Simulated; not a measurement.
# GaSiH3OF radical: geometry optimisation

Aim: relax GaSiH3OF radical at this level.

Program: an electronic-structure code. Level of theory: UKS r2SCAN-D4/def2-SVP. These are calculated values, not measurements.

## 1. Starting geometry

SMILES `[F][Ga][O][SiH3]`, 7 atoms, charge 0, spin multiplicity 2.

Atoms are counted from 1 here; the program's logs count them from 0.

Bond lengths: F1–Ga2 1.781 Å, Ga2–O3 1.817 Å, O3–Si4 1.684 Å, Si4–H5 1.502 Å, Si4–H6 1.507 Å, Si4–H7 1.507 Å. Angles: F1–Ga2–O3 114.8°, Ga2–O3–Si4 135.9°, O3–Si4–H5 107.1°, O3–Si4–H6 111.5°, O3–Si4–H7 111.6°, H5–Si4–H6 109.2°, H5–Si4–H7 109.2°, H6–Si4–H7 108.2°.

As a file:

```xyz
7

F    -2.4593    2.3567    1.0290
Ga   -1.5482    0.8364    1.1989
O    -0.2920    0.5521   -0.0825
Si    0.8155   -0.6642   -0.4420
H     1.5836   -0.2182   -1.6531
H     0.1245   -1.9681   -0.7464
H     1.7759   -0.8948    0.6962
```

## 2. Relaxation

File input.yaml:

```yaml
crystal:
  periodic: [false, false, false]
  atoms:
    - { symbol: F, position_ang: [-2.459335, 2.356707, 1.028955] }
    - { symbol: Ga, position_ang: [-1.548238, 0.836439, 1.198866] }
    - { symbol: O, position_ang: [-0.292004, 0.552091, -0.082481] }
    - { symbol: Si, position_ang: [0.815464, -0.664173, -0.441987] }
    - { symbol: H, position_ang: [1.583646, -0.218163, -1.653142] }
    - { symbol: H, position_ang: [0.12455, -1.96814, -0.746442] }
    - { symbol: H, position_ang: [1.775917, -0.894762, 0.69623] }
magnetization:
  spin_polarized: true
  initial_magnetization: 1
basis:
  gaussian: { orbitals: def2-SVP }
hamiltonian:
  xc: r2scan
  dispersion: d4
output:
  forces: true
relax:
  f_tol: 0.003
  max_steps: 120
```

On the command line:

```console
$ dft run input.yaml --threads 1 --pin off --max-ram 2560MiB --backend cpu --events-out ev --progress --plain --runs-dir out
```

Output:

```text
Warning: RAYON_NUM_THREADS=1 ignored (pool sized by the plan → 1); use --threads N
The last accepted step is kept in <dir> (removed where the run ends without a failure and the disk answers)
Engine: dft, x86_64-unknown-linux-gnu
Functional definition: r2SCAN
  parameter k0 = 0.174
  parameter k1 = 0.065
  parameter a1 = 4.9479
  exchange = r2scan_x(k0 = k0, k1 = k1, a1 = a1)
  correlation = r2scan_c
1016 factors; their error is unknown
mean field evaluation 1: about -65045.9133 eV, gradient 4.8e1 eV
mean field evaluation 2: about -64966.1939 eV, gradient 1.3e2 eV
mean field evaluation 4: about -65053.1348 eV, gradient 1.7e1 eV
mean field evaluation 8: about -65054.1883 eV, gradient 1.2e-1 eV
mean field evaluation 16: about -65054.1224 eV, gradient 1.9e-4 eV
mean field -65054.12235316 eV, -2390.6949012108 hartree, gradient 4.0e-5 eV, S^2 0.753958; 0 other end points of the search recorded, 0 dependent functions left out
the calculation of the forces begins
reference -65054.12236837 eV, -2390.6949017698 hartree; 33, 32 occupied and 60, 61 virtual orbitals, 1016 factors
relax step   1: F+E_penalty+E_count = -65054.15340869 eV  Δ(F+E_penalty+E_count) = +0.000e0 eV  max|allowed force component| = 4.411e-1 eV/Å  Δτ_max = 0.0000 Å  (32 SCF iters, accepted)
these checks for a lower state are left out or cut short: starts, cluster_reference, orbital_swaps, neighbouring_geometries, increment
1016 factors; their error is unknown
mean field -65054.13909102 eV, -2390.6955163158 hartree, gradient 9.6e-6 eV, S^2 0.753820; 0 other end points of the search recorded, 0 dependent functions left out
the calculation of the forces begins
reference -65054.13910622 eV, -2390.6955168745 hartree; 33, 32 occupied and 60, 61 virtual orbitals, 1016 factors
relax step   2: F+E_penalty+E_count = -65054.17019883 eV  Δ(F+E_penalty+E_count) = -1.679e-2 eV  max|allowed force component| = 2.213e-1 eV/Å  Δτ_max = 0.0292 Å  (36 SCF iters, accepted)
these checks for a lower state are left out or cut short: starts, cluster_reference, orbital_swaps, neighbouring_geometries, increment
1016 factors; their error is unknown
mean field evaluation 32: about -65054.1436 eV, gradient 9.4e-6 eV
mean field -65054.14356030 eV, -2390.6956805589 hartree, gradient 9.4e-6 eV, S^2 0.753695; 0 other end points of the search recorded, 0 dependent functions left out
the calculation of the forces begins
reference -65054.14357551 eV, -2390.6956811179 hartree; 33, 32 occupied and 60, 61 virtual orbitals, 1016 factors
relax step   3: F+E_penalty+E_count = -65054.17470897 eV  Δ(F+E_penalty+E_count) = -4.510e-3 eV  max|allowed force component| = 5.363e-2 eV/Å  Δτ_max = 0.0201 Å  (35 SCF iters, accepted)
these checks for a lower state are left out or cut short: starts, cluster_reference, orbital_swaps, neighbouring_geometries, increment
1016 factors; their error is unknown
mean field -65054.14434876 eV, -2390.6957095340 hartree, gradient 1.1e-5 eV, S^2 0.753678; 0 other end points of the search recorded, 0 dependent functions left out
the calculation of the forces begins
reference -65054.14436398 eV, -2390.6957100937 hartree; 33, 32 occupied and 60, 61 virtual orbitals, 1016 factors
relax step   4: F+E_penalty+E_count = -65054.17551235 eV  Δ(F+E_penalty+E_count) = -8.034e-4 eV  max|allowed force component| = 2.511e-2 eV/Å  Δτ_max = 0.0286 Å  (34 SCF iters, accepted)
these checks for a lower state are left out or cut short: starts, cluster_reference, orbital_swaps, neighbouring_geometries, increment
1016 factors; their error is unknown
mean field -65054.14454105 eV, -2390.6957166005 hartree, gradient 1.1e-5 eV, S^2 0.753683; 0 other end points of the search recorded, 0 dependent functions left out
the calculation of the forces begins
reference -65054.14455628 eV, -2390.6957171603 hartree; 33, 32 occupied and 60, 61 virtual orbitals, 1016 factors
relax step   5: F+E_penalty+E_count = -65054.17571055 eV  Δ(F+E_penalty+E_count) = -1.982e-4 eV  max|allowed force component| = 1.993e-2 eV/Å  Δτ_max = 0.0182 Å  (34 SCF iters, accepted)
these checks for a lower state are left out or cut short: starts, cluster_reference, orbital_swaps, neighbouring_geometries, increment
1016 factors; their error is unknown
mean field -65054.14458513 eV, -2390.6957182204 hartree, gradient 8.1e-5 eV, S^2 0.753681; 0 other end points of the search recorded, 0 dependent functions left out
the calculation of the forces begins
reference -65054.14460036 eV, -2390.6957187801 hartree; 33, 32 occupied and 60, 61 virtual orbitals, 1016 factors
relax step   6: F+E_penalty+E_count = -65054.17576049 eV  Δ(F+E_penalty+E_count) = -4.994e-5 eV  max|allowed force component| = 2.479e-3 eV/Å  Δτ_max = 0.0027 Å  (25 SCF iters, accepted)
1016 factors; their error is unknown
mean field evaluation 64: about -65054.1446 eV, gradient 1.7e-3 eV
mean field -65054.14458513 eV, -2390.6957182204 hartree, gradient 8.1e-5 eV, S^2 0.753681; 1 other end points of the search recorded, 0 dependent functions left out
the calculation of the forces begins
reference -65054.14460036 eV, -2390.6957187801 hartree; 33, 32 occupied and 60, 61 virtual orbitals, 1016 factors
Total energy: -65054.17577572 eV, -2390.6968644536 hartree
Atom 0 at    -2.411366     2.354438     0.989165 Å, force    -0.000278     0.000411     0.000125 eV/Å
Atom 1 at    -1.556837     0.831169     1.200488 Å, force     0.001857    -0.000741    -0.001695 eV/Å
Atom 2 at    -0.308049     0.512042    -0.039922 Å, force    -0.002479     0.001604     0.001772 eV/Å
Atom 3 at     0.808357    -0.658485    -0.438589 Å, force     0.001452    -0.002014    -0.000572 eV/Å
Atom 4 at     1.556336    -0.193820    -1.640463 Å, force    -0.000051     0.000731    -0.000259 eV/Å
Atom 5 at     0.138117    -1.957914    -0.751029 Å, force    -0.000536    -0.000311     0.000074 eV/Å
Atom 6 at     1.773441    -0.887431     0.680349 Å, force     0.000036     0.000319     0.000556 eV/Å
Dipole moment:     0.087415    -0.403365     0.222446 e Å
```

Wall time 55 s (1 thread of Intel Xeon Platinum 8375C at 2.90GHz (Ice Lake), shared host); peak memory 0.23 GiB.

Step by step:

```
step  energy from step 1 (eV)  largest force component (eV/Å)
   1                   0.0000                          0.4411
   2                  -0.0168                          0.2213
   3                  -0.0213                          0.0536
   4                  -0.0221                          0.0251
   5                  -0.0223                          0.0199
   6                  -0.0224                          0.0025
```

Bond lengths before and after, largest changes first:

```
  bond  before (Å)  after (Å)  change (Å)
Ga2–O3       1.817      1.789      -0.028
F1–Ga2       1.781      1.759      -0.021
O3–Si4       1.684      1.666      -0.018
Si4–H5       1.502      1.490      -0.012
Si4–H7       1.507      1.495      -0.012
Si4–H6       1.507      1.495      -0.012
```

## 3. What came out

| quantity | value |
| --- | --- |
| energy gained | 0.0224 eV |
| root mean square move | 0.038 Å |
| dipole moment | 2.25 D |

What this shows: Bond lengths: F1–Ga2 1.759 Å, Ga2–O3 1.789 Å, O3–Si4 1.666 Å, Si4–H5 1.490 Å, Si4–H6 1.495 Å, Si4–H7 1.495 Å. Angles: F1–Ga2–O3 114.2°, Ga2–O3–Si4 139.4°, O3–Si4–H5 108.1°, O3–Si4–H6 111.1°, O3–Si4–H7 111.2°, H5–Si4–H6 109.1°, H5–Si4–H7 109.1°, H6–Si4–H7 108.2°. No frequencies were computed here.
